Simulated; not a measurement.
Debugging a comparison of dispersion corrections of CH7OPSi, SMILES OC[SiH2]P (the DFT code, driven from Python).

`run_disp.py`:
```python
"""Dispersion corrections for CH7OPSi."""

import logging
import sys

import dft as az

logging.basicConfig(stream=sys.stdout, format="%(levelname)s %(message)s")
logger = logging.getLogger("ch7opsi")
logger.setLevel(logging.INFO)

geometry_ang = [
    ("O", (-1.604, 0.7493, -0.5183)),
    ("C", (-0.5534, 1.0185, 0.3585)),
    ("Si", (0.4136, -0.4559, 0.9187)),
    ("P", (1.2045, -1.5727, -0.8701)),
    ("H", (-1.29, 0.4791, -1.3981)),
    ("H", (0.1137, 1.7578, -0.1324)),
    ("H", (-0.9336, 1.5266, 1.2449)),
    ("H", (1.6857, -0.0008, 1.6808)),
    ("H", (-0.3602, -1.3606, 1.8118)),
    ("H", (-0.133, -1.7283, -1.4563)),
    ("H", (1.5221, -0.4699, -1.6188)),
]
ch7opsi = az.Crystal.molecule()
for symbol, xyz in geometry_ang:
    ch7opsi = ch7opsi.atom(symbol, xyz)

job = ch7opsi.calculation().basis(gaussian="def2-SVP").basis(500)
for name in ["r2scan", "revpbe"]:
    for correction in ("d3bj", "d4"):
        rep = job.functional(name, dispersion=correction).run().report
        logger.info(f"{name:8s} {correction:5s} total {rep['free_energy_ev']:.5f} eV, of which dispersion {1000 * rep['dispersion']['energy']['ev']:.2f} meV")
```

```console
$ python run_disp.py
Traceback (most recent call last):
  File "run_disp.py", line 32, in <module>
    rep = job.functional(name, dispersion=correction).run().report
          ~~~~~~~~~~~~~~~~~~~~~~~~~~~~~~~~~~~~~~~~~~~~~~~^^
  ...
dft.RefusalError: invalid value for `basis.gaussian`: such a run doesn't read basis.ecutwfc; remove what it names
$ echo $?
1
```
(Library frames cut from the traceback.)

Why does it end like this?

The fault: a plane-wave cutoff beside a Gaussian basis. The change:

`run_disp.py`:
```python
"""Dispersion corrections for CH7OPSi."""

import logging
import sys

import dft as az

logging.basicConfig(stream=sys.stdout, format="%(levelname)s %(message)s")
logger = logging.getLogger("ch7opsi")
logger.setLevel(logging.INFO)

geometry_ang = [
    ("O", (-1.604, 0.7493, -0.5183)),
    ("C", (-0.5534, 1.0185, 0.3585)),
    ("Si", (0.4136, -0.4559, 0.9187)),
    ("P", (1.2045, -1.5727, -0.8701)),
    ("H", (-1.29, 0.4791, -1.3981)),
    ("H", (0.1137, 1.7578, -0.1324)),
    ("H", (-0.9336, 1.5266, 1.2449)),
    ("H", (1.6857, -0.0008, 1.6808)),
    ("H", (-0.3602, -1.3606, 1.8118)),
    ("H", (-0.133, -1.7283, -1.4563)),
    ("H", (1.5221, -0.4699, -1.6188)),
]
ch7opsi = az.Crystal.molecule()
for symbol, xyz in geometry_ang:
    ch7opsi = ch7opsi.atom(symbol, xyz)

job = ch7opsi.calculation().basis(gaussian="def2-SVP")
for name in ["r2scan", "revpbe"]:
    for correction in ("d3bj", "d4"):
        rep = job.functional(name, dispersion=correction).run().report
        logger.info(f"{name:8s} {correction:5s} total {rep['free_energy_ev']:.5f} eV, of which dispersion {1000 * rep['dispersion']['energy']['ev']:.2f} meV")
```

With that change:

`python run_disp.py` gives:
```text
DeckWarning: the engine holds no damping parameters fitted to this dispersion correction and functional, so the run takes those fitted to r2scan beside the three-body term, which d3bj leaves out (hamiltonian.dispersion, under Limitations)
INFO r2scan   d3bj  total -20353.02539 eV, of which dispersion -71.95 meV
INFO r2scan   d4    total -20353.01231 eV, of which dispersion -58.87 meV
INFO revpbe   d3bj  total -20352.30216 eV, of which dispersion -620.02 meV
INFO revpbe   d4    total -20352.38675 eV, of which dispersion -704.61 meV
```
(Warnings from the package without file and line.)

Caveats:
- Total energies depend on the basis set; only differences at equal settings carry meaning.
- The geometry is a force-field or estimated start, not a minimum of this method, and the basis set is short of its limit. D4 holds the three-body term, and d3bj doesn't.
- A dispersion term here runs with damping parameters fitted for another variant or functional.
- Run time: 28 s on 1 thread of Arm Neoverse N1, on a shared host, peak memory 0.21 GiB.

(Lines on the test bed's own set-up are left out of the output.)
